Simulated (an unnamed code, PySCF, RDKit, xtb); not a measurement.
**C4H8SSeSi: which of the isomers drawn lies lowest?**

A sample of isomers of C4H8SSeSi is drawn. Aim: find which of them has the lowest free energy at 298.15 K, then its properties. The sample is small against all isomers, and the most stable one of this formula need not be in it.

The funnel: GFN2-xTB relaxations, single points with a density functional, relaxations at B3LYP/def2-SVP, harmonic vibrations (at GFN2-xTB), and a last energy at a higher level. All values are calculated.

### 1 Drawing up candidates

Isomers were taken from a list of plausible structures; this is a sample, not all of them. That gives 4 candidates.

| label | SMILES | spin |
| --- | --- | --- |
| c234 | CC1=CC[Si@H]([SeH])S1 | singlet |
| c649 | C[SiH2][Se]C(C)=C=S | singlet |
| c838 | C=C([SiH3])[Se]C(C)=S | singlet |
| c900 | CC#C[Si@H](S)[Se]C | singlet |

Candidates are built by distance geometry, with a force field where one applies, in up to four conformers (letters a to d).

### 2 Search with GFN2-xTB

All 12 starts are relaxed the same way. One of them, c900a (taken from a list of plausible isomers, embedded by distance geometry and UFF), in full:

start.xyz reads:

```xyz
15
c900a
C     -2.106950    -2.120547    -1.830543
C     -1.029294    -1.114649    -1.966250
C     -0.164446    -0.320728    -2.045394
C     -0.969736     2.806172    -3.406486
S      1.163882     2.156566    -0.374438
Se     0.777237     2.192627    -4.020068
Si     1.163868     0.926078    -2.172443
H     -2.296123    -2.391867    -0.773905
H     -1.847516    -3.021571    -2.342230
H     -3.044421    -1.732358    -2.288742
H      2.412151     0.279295    -2.342666
H      1.362023     1.006240     0.449851
H     -1.685206     1.909602    -3.299530
H     -1.439631     3.507442    -4.149329
H     -0.924746     3.305987    -2.452309
```

Command:

```bash
$ xtb start.xyz --gfn 2 --opt
```

What it wrote, cut to the lines that bear on the results:

```text
* xtb version 6.7.1
[...]
          :  # basis functions                  54          :
[...]
          :  # electrons                        40          :
[...]
          :  Hamiltonian                  GFN2-xTB          :
[...]
          :  net charge                          0          :
          :  unpaired electrons                  0          :
[...]
   *** convergence criteria satisfied after 15 iterations ***
[...]
   *** GEOMETRY OPTIMIZATION CONVERGED AFTER 22 ITERATIONS ***
[...]
   *** convergence criteria satisfied after 3 iterations ***
[...]
         ::                     SUMMARY                     ::
         :::::::::::::::::::::::::::::::::::::::::::::::::::::
         :: total energy             -20.772435236915 Eh    ::
         :: gradient norm              0.000660359734 Eh/a0 ::
         :: HOMO-LUMO gap              3.478020243264 eV    ::
         ::.................................................::
         :: SCC energy               -21.060330361741 Eh    ::
         :: -> isotropic ES            0.029725159409 Eh    ::
         :: -> anisotropic ES         -0.001651631764 Eh    ::
         :: -> anisotropic XC          0.009954768872 Eh    ::
         :: -> dispersion             -0.012269475598 Eh    ::
         :: repulsion energy           0.287895124826 Eh    ::
         :: add. restraining           0.000000000000 Eh    ::
         :: total charge               0.000000000000 e     ::
         :::::::::::::::::::::::::::::::::::::::::::::::::::::
[...]
        20        2.0000           -0.3663904              -9.9700 (HOMO)
        21                         -0.2385755              -6.4920 (LUMO)
[...]
          | TOTAL ENERGY              -20.772435236915 Eh   |
          | GRADIENT NORM               0.000660359734 Eh/α |
          | HOMO-LUMO GAP               3.478020243264 eV   |
           -------------------------------------------------
[...]
```

### 3 Distinct minima at GFN2-xTB

12 of the 12 relaxations converged; 2 ended on a minimum already found. 10 distinct structures remain:

| label | start | SMILES after | spin | energy (kcal/mol) |
| --- | --- | --- | --- | --- |
| c234b | drawn | CC1=CC[Si@H]([SeH])S1 | singlet | 0.0 |
| c900a | drawn | CC#C[Si@H](S)[Se]C | singlet | 31.1 |
| c900b | drawn | CC#C[Si@H](S)[Se]C | singlet | 31.2 |
| c649c | drawn | C[SiH2][Se]C(C)=C=S | singlet | 39.9 |
| c649d | drawn | C[SiH2][Se]C(C)=C=S | singlet | 39.9 |
| c649b | drawn | C[SiH2][Se]C(C)=C=S | singlet | 40.1 |
| c838b | drawn | C=C([SiH3])[Se]C(C)=S | singlet | 58.9 |
| c838c | drawn | C=C([SiH3])[Se]C(C)=S | singlet | 59.7 |
| c838a | drawn | C=C([SiH3])[Se]C(C)=S | singlet | 59.7 |
| c838d | drawn | C=C([SiH3])[Se]C(C)=S | singlet | 61.8 |

### 4 Screening with a density functional

A choice of the minima (the low ones first, few conformers of a pattern, up to a cap) and the lowest that fell apart get a single point at r2SCAN-D4/def2-SVP on the tight-binding geometry, and one at HF/STO-3G for comparison. The lowest singlets are also tried as triplets at the same geometry (label ending in t). The first, c234b:

input.yaml reads:

```yaml
crystal:
  periodic: [false, false, false]
  atoms:
    - {symbol: C, position_ang: [-2.168818, 0.216303, -1.555777]}
    - {symbol: C, position_ang: [-0.979217, -0.680096, -1.545258]}
    - {symbol: C, position_ang: [-0.884730, -1.857142, -2.147870]}
    - {symbol: C, position_ang: [0.343504, -2.703980, -2.078527]}
    - {symbol: S, position_ang: [0.401472, -0.052822, -0.612065]}
    - {symbol: Se, position_ang: [2.530782, -2.817427, 0.664490]}
    - {symbol: Si, position_ang: [1.667581, -1.705556, -1.146404]}
    - {symbol: H, position_ang: [-2.493346, 0.418090, -0.535771]}
    - {symbol: H, position_ang: [-1.913395, 1.170540, -2.015889]}
    - {symbol: H, position_ang: [-2.986633, -0.239485, -2.108903]}
    - {symbol: H, position_ang: [-1.726512, -2.242630, -2.705100]}
    - {symbol: H, position_ang: [0.115409, -3.645703, -1.571548]}
    - {symbol: H, position_ang: [0.675791, -2.966101, -3.084055]}
    - {symbol: H, position_ang: [2.768257, -1.212508, -1.970561]}
    - {symbol: H, position_ang: [2.303663, -1.764873, 1.607361]}
basis:
  gaussian:
    orbitals: def2-SVP
hamiltonian:
  xc: r2scan
  dispersion: d4
scf:
  lower_state_search: "off"
```

Command:

```bash
$ dft run input.yaml --threads 4 --pin off --max-ram 7830MiB --events-out events.jsonl --progress --plain --runs-dir runs
```

What it wrote, cut to the lines that bear on the results:

```text
Warning: RAYON_NUM_THREADS=4 ignored (pool sized by the plan → 4); use --threads N
Functional definition: r2SCAN
  name "r2SCAN"
[...]
1843 factors; their error is unknown
[...]
mean field -88321.35886200 eV, -3245.7500718112 hartree, gradient 2.3e-6 eV, S^2 0.000000; 0 other end points of the search recorded, 0 dependent functions left out
reference -88321.35887382 eV, -3245.7500722456 hartree; 48, 48 occupied and 116, 116 virtual orbitals, 1843 factors
Total energy: -88321.48699443 eV, -3245.7547805911 hartree
Checks for a lower state left out: stability, starts, cluster_reference, orbital_swaps, neighbouring_geometries, increment
```

Run time: 3.3 s. Hardware: 4 threads of Arm Neoverse V1, shared host; peak memory 0.24 GiB.

Relative energies in kcal/mol, each column from its lowest structure that stays in one piece:

```csv
label,SMILES,spin,GFN2-xTB,HF/STO-3G,r2SCAN-D4/def2-SVP
c234b,CC1=CC[Si@H]([SeH])S1,singlet,0.0,0.0,0.0
c900a,CC#C[Si@H](S)[Se]C,singlet,31.1,39.5,28.8
c900b,CC#C[Si@H](S)[Se]C,singlet,31.2,40.5,30.5
c649c,C[SiH2][Se]C(C)=C=S,singlet,39.9,56.5,38.5
c234bt,CC1=CC[Si@H]([SeH])S1,triplet,–,–,88.1
c900at,CC#C[Si@H](S)[Se]C,triplet,–,–,133.5
```

### 5 Relaxing the best candidates

3 candidates are relaxed at B3LYP/def2-SVP (chosen among the lowest in one piece, one conformer a pattern). The first, c234b:

input.yaml reads:

```yaml
crystal:
  periodic: [false, false, false]
  atoms:
    - symbol: C
      position_ang: [-2.168818, 0.216303, -1.555777]
    - symbol: C
      position_ang: [-0.979217, -0.680096, -1.545258]
    - symbol: C
      position_ang: [-0.884730, -1.857142, -2.147870]
    - symbol: C
      position_ang: [0.343504, -2.703980, -2.078527]
    - symbol: S
      position_ang: [0.401472, -0.052822, -0.612065]
    - symbol: Se
      position_ang: [2.530782, -2.817427, 0.664490]
    - symbol: Si
      position_ang: [1.667581, -1.705556, -1.146404]
    - symbol: H
      position_ang: [-2.493346, 0.418090, -0.535771]
    - symbol: H
      position_ang: [-1.913395, 1.170540, -2.015889]
    - symbol: H
      position_ang: [-2.986633, -0.239485, -2.108903]
    - symbol: H
      position_ang: [-1.726512, -2.242630, -2.705100]
    - symbol: H
      position_ang: [0.115409, -3.645703, -1.571548]
    - symbol: H
      position_ang: [0.675791, -2.966101, -3.084055]
    - symbol: H
      position_ang: [2.768257, -1.212508, -1.970561]
    - symbol: H
      position_ang: [2.303663, -1.764873, 1.607361]
basis:
  gaussian:
    orbitals: def2-SVP
hamiltonian:
  xc: {name: B3LYP}
scf:
  lower_state_search: "off"
relax:
  f_tol: 0.006
```

Command:

```bash
$ dft run input.yaml --threads 4 --pin off --max-ram 7830MiB --events-out events.jsonl --progress --plain --runs-dir runs
```

What it wrote:

```text
Warning: RAYON_NUM_THREADS=4 ignored (pool sized by the plan → 4); use --threads N
The last accepted step is kept in runs//last_step.txt (removed where the run ends without a failure and the disk answers)
Functional definition: B3LYP
  name "B3LYP"
  parameter a0 = 0.2
  parameter ax = 0.72
  parameter ac = 0.81
  exchange = (1 - a0 - ax)*slater_x + ax*b88_x + a0*exact_x
  correlation = (1 - ac)*vwn_rpa_c + ac*lyp_c
these checks for a lower state are left out or cut short: stability, starts, cluster_reference, orbital_swaps, neighbouring_geometries, increment
1785 factors; integrals over basis functions are off by at most 2.8e-4 eV
mean field evaluation 1: about -88316.7724 eV, gradient 6.3e1 eV
mean field evaluation 2: about -88304.5145 eV, gradient 9.0e1 eV
mean field evaluation 4: about -88327.0520 eV, gradient 8.2e0 eV
mean field evaluation 8: about -88327.2502 eV, gradient 6.0e-1 eV
mean field evaluation 16: about -88327.2511 eV, gradient 6.6e-5 eV
mean field -88327.25109116 eV, -3245.9666072389 hartree, gradient 3.6e-6 eV, S^2 0.000000; 0 other end points of the search recorded, 0 dependent functions left out
the calculation of the forces begins
reference -88327.25138226 eV, -3245.9666179369 hartree; 48, 48 occupied and 116, 116 virtual orbitals, 1785 factors
relax step   1: F+E_penalty+E_count = -88327.25109116 eV  Δ(F+E_penalty+E_count) = +0.000e0 eV  max|allowed force component| = 1.046e0 eV/Å  Δτ_max = 0.0000 Å  (17 SCF iters, accepted)
these checks for a lower state are left out or cut short: stability, starts, cluster_reference, orbital_swaps, neighbouring_geometries, increment
1785 factors; integrals over basis functions are off by at most 3.1e-4 eV
mean field -88327.34036848 eV, -3245.9698881199 hartree, gradient 8.6e-7 eV, S^2 0.000000; 0 other end points of the search recorded, 0 dependent functions left out
the calculation of the forces begins
reference -88327.34066044 eV, -3245.9698988494 hartree; 48, 48 occupied and 116, 116 virtual orbitals, 1785 factors
relax step   2: F+E_penalty+E_count = -88327.34036848 eV  Δ(F+E_penalty+E_count) = -8.928e-2 eV  max|allowed force component| = 3.066e-1 eV/Å  Δτ_max = 0.0781 Å  (19 SCF iters, accepted)
these checks for a lower state are left out or cut short: stability, starts, cluster_reference, orbital_swaps, neighbouring_geometries, increment
1785 factors; integrals over basis functions are off by at most 3.2e-4 eV
mean field evaluation 32: about -88327.3554 eV, gradient 9.8e-5 eV
mean field -88327.35541958 eV, -3245.9704412377 hartree, gradient 2.8e-6 eV, S^2 0.000000; 0 other end points of the search recorded, 0 dependent functions left out
the calculation of the forces begins
reference -88327.35571274 eV, -3245.9704520112 hartree; 48, 48 occupied and 116, 116 virtual orbitals, 1785 factors
relax step   3: F+E_penalty+E_count = -88327.35541958 eV  Δ(F+E_penalty+E_count) = -1.505e-2 eV  max|allowed force component| = 1.088e-1 eV/Å  Δτ_max = 0.0746 Å  (20 SCF iters, accepted)
[... from here on, the SCF cycles and remarks between the steps are left out ...]
relax step   4: F+E_penalty+E_count = -88327.35827365 eV  Δ(F+E_penalty+E_count) = -2.854e-3 eV  max|allowed force component| = 5.834e-2 eV/Å  Δτ_max = 0.0235 Å  (22 SCF iters, accepted)
relax step   5: F+E_penalty+E_count = -88327.35609343 eV  Δ(F+E_penalty+E_count) = +2.180e-3 eV  max|allowed force component| = 1.267e-1 eV/Å  Δτ_max = 0.0758 Å  (20 SCF iters, rejected (line search))
relax step   6: F+E_penalty+E_count = -88327.36147619 eV  Δ(F+E_penalty+E_count) = -3.203e-3 eV  max|allowed force component| = 3.281e-2 eV/Å  Δτ_max = 0.0376 Å  (21 SCF iters, accepted)
relax step   7: F+E_penalty+E_count = -88327.36748379 eV  Δ(F+E_penalty+E_count) = -6.008e-3 eV  max|allowed force component| = 1.788e-1 eV/Å  Δτ_max = 0.0982 Å  (20 SCF iters, accepted)
relax step   8: F+E_penalty+E_count = -88327.37486033 eV  Δ(F+E_penalty+E_count) = -7.377e-3 eV  max|allowed force component| = 2.532e-1 eV/Å  Δτ_max = 0.1462 Å  (20 SCF iters, accepted)
relax step   9: F+E_penalty+E_count = -88327.38267917 eV  Δ(F+E_penalty+E_count) = -7.819e-3 eV  max|allowed force component| = 2.404e-1 eV/Å  Δτ_max = 0.1945 Å  (20 SCF iters, accepted)
relax step  10: F+E_penalty+E_count = -88327.38990288 eV  Δ(F+E_penalty+E_count) = -7.224e-3 eV  max|allowed force component| = 4.393e-1 eV/Å  Δτ_max = 0.1938 Å  (20 SCF iters, accepted)
relax step  11: F+E_penalty+E_count = -88327.39547654 eV  Δ(F+E_penalty+E_count) = -5.574e-3 eV  max|allowed force component| = 6.374e-1 eV/Å  Δτ_max = 0.1966 Å  (20 SCF iters, accepted)
relax step  12: F+E_penalty+E_count = -88327.40577348 eV  Δ(F+E_penalty+E_count) = -1.030e-2 eV  max|allowed force component| = 5.828e-1 eV/Å  Δτ_max = 0.1938 Å  (20 SCF iters, accepted)
relax step  13: F+E_penalty+E_count = -88327.43480418 eV  Δ(F+E_penalty+E_count) = -2.903e-2 eV  max|allowed force component| = 7.287e-1 eV/Å  Δτ_max = 0.1907 Å  (19 SCF iters, accepted)
relax step  14: F+E_penalty+E_count = -88327.45069065 eV  Δ(F+E_penalty+E_count) = -1.589e-2 eV  max|allowed force component| = 2.102e-1 eV/Å  Δτ_max = 0.2000 Å  (20 SCF iters, accepted)
relax step  15: F+E_penalty+E_count = -88327.46075160 eV  Δ(F+E_penalty+E_count) = -1.006e-2 eV  max|allowed force component| = 3.595e-1 eV/Å  Δτ_max = 0.2000 Å  (19 SCF iters, accepted)
relax step  16: F+E_penalty+E_count = -88327.47111107 eV  Δ(F+E_penalty+E_count) = -1.036e-2 eV  max|allowed force component| = 2.105e-1 eV/Å  Δτ_max = 0.0822 Å  (21 SCF iters, accepted)
relax step  17: F+E_penalty+E_count = -88327.46588717 eV  Δ(F+E_penalty+E_count) = +5.224e-3 eV  max|allowed force component| = 3.718e-1 eV/Å  Δτ_max = 0.0250 Å  (20 SCF iters, rejected (line search))
relax step  18: F+E_penalty+E_count = -88327.47350496 eV  Δ(F+E_penalty+E_count) = -2.394e-3 eV  max|allowed force component| = 3.622e-2 eV/Å  Δτ_max = 0.0122 Å  (22 SCF iters, accepted)
relax step  19: F+E_penalty+E_count = -88327.47376478 eV  Δ(F+E_penalty+E_count) = -2.598e-4 eV  max|allowed force component| = 2.128e-2 eV/Å  Δτ_max = 0.0158 Å  (21 SCF iters, accepted)
relax step  20: F+E_penalty+E_count = -88327.47381921 eV  Δ(F+E_penalty+E_count) = -5.443e-5 eV  max|allowed force component| = 8.751e-3 eV/Å  Δτ_max = 0.0094 Å  (14 SCF iters, accepted)
relax step  21: F+E_penalty+E_count = -88327.47383011 eV  Δ(F+E_penalty+E_count) = -1.090e-5 eV  max|allowed force component| = 6.110e-3 eV/Å  Δτ_max = 0.0036 Å  (14 SCF iters, accepted)
these checks for a lower state are left out or cut short: stability, starts, cluster_reference, orbital_swaps, neighbouring_geometries, increment
1785 factors; integrals over basis functions are off by at most 3.4e-4 eV
mean field evaluation 160: about -88327.4738 eV, gradient 7.1e-2 eV
mean field -88327.47383474 eV, -3245.9747929147 hartree, gradient 2.3e-6 eV, S^2 0.000000; 0 other end points of the search recorded, 0 dependent functions left out
the calculation of the forces begins
reference -88327.47412608 eV, -3245.9748036213 hartree; 48, 48 occupied and 116, 116 virtual orbitals, 1785 factors
relax step  22: F+E_penalty+E_count = -88327.47383474 eV  Δ(F+E_penalty+E_count) = -4.633e-6 eV  max|allowed force component| = 3.731e-3 eV/Å  Δτ_max = 0.0021 Å  (13 SCF iters, accepted)
Total energy: -88327.47412608 eV, -3245.9748036213 hartree
Atom 0 at    -2.141452     0.244458    -1.493271 Å, force    -0.000907     0.001058    -0.000045 eV/Å
Atom 1 at    -0.907869    -0.606110    -1.579780 Å, force     0.002944    -0.000959    -0.001718 eV/Å
Atom 2 at    -0.867778    -1.885120    -1.995209 Å, force    -0.000911    -0.002327    -0.001399 eV/Å
Atom 3 at     0.419287    -2.662051    -2.071076 Å, force    -0.001661     0.000814     0.003731 eV/Å
Atom 4 at     0.615977     0.220865    -1.068454 Å, force     0.000797     0.001707     0.001272 eV/Å
Atom 5 at     2.615494    -2.423563     0.739791 Å, force     0.002608     0.000734     0.000171 eV/Å
Atom 6 at     1.773128    -1.608544    -1.244325 Å, force    -0.003528    -0.001744    -0.001477 eV/Å
Atom 7 at    -2.308448     0.597017    -0.461570 Å, force    -0.000437     0.000194     0.000086 eV/Å
Atom 8 at    -2.049646     1.142042    -2.128043 Å, force     0.000147    -0.000922     0.000585 eV/Å
Atom 9 at    -3.027127    -0.321637    -1.818629 Å, force     0.000463     0.000039     0.000228 eV/Å
Atom 10 at    -1.802513    -2.373310    -2.293655 Å, force     0.000090     0.000004    -0.000361 eV/Å
Atom 11 at     0.336934    -3.652934    -1.592232 Å, force    -0.000393    -0.000212    -0.000794 eV/Å
Atom 12 at     0.708462    -2.856282    -3.121967 Å, force     0.000049     0.001035     0.000097 eV/Å
Atom 13 at     3.002177    -1.414931    -2.059584 Å, force     0.001183     0.000210     0.001610 eV/Å
Atom 14 at     1.287184    -2.483290     1.382127 Å, force    -0.000444     0.000369    -0.001985 eV/Å
Dipole moment:    -0.331980    -0.205955    -0.187221 e Å
Checks for a lower state left out: stability, starts, cluster_reference, orbital_swaps, neighbouring_geometries, increment
```

It took 86 s on 4 threads of Arm Neoverse V1, shared host; peak memory 0.5 GiB.

Energy change by step (eV): 0.0000, -0.0893, -0.1043, -0.1072, -0.1050, -0.1104, -0.1164, -0.1238, -0.1316, -0.1388, -0.1444, -0.1547, -0.1837, -0.1996, -0.2097, -0.2200, -0.2148, -0.2224, -0.2227, -0.2227, -0.2227, -0.2227.

After the run. Bond lengths: C1–C2 1.501 Å, C2–C3 1.345 Å, C3–C4 1.505 Å, C2–S5 1.808 Å, C4–Si7 1.904 Å, S5–Si7 2.172 Å, Se6–Si7 2.304 Å, C1–H8 1.103 Å, C1–H9 1.103 Å, C1–H10 1.100 Å, C3–H11 1.096 Å, C4–H12 1.104 Å, C4–H13 1.107 Å, Si7–H14 1.488 Å, Se6–H15 1.477 Å. Some angles: C1–C2–C3 125.5°, C1–C2–S5 114.7°, C3–C2–S5 119.8°, C2–C3–C4 122.1°, C3–C4–Si7 107.5°, C2–S5–Si7 92.3°, C4–Si7–S5 97.0°, C4–Si7–Se6 116.0°, S5–Si7–Se6 115.0°, C2–C1–H8 111.1°.

(Continued in part 2 of 3.)
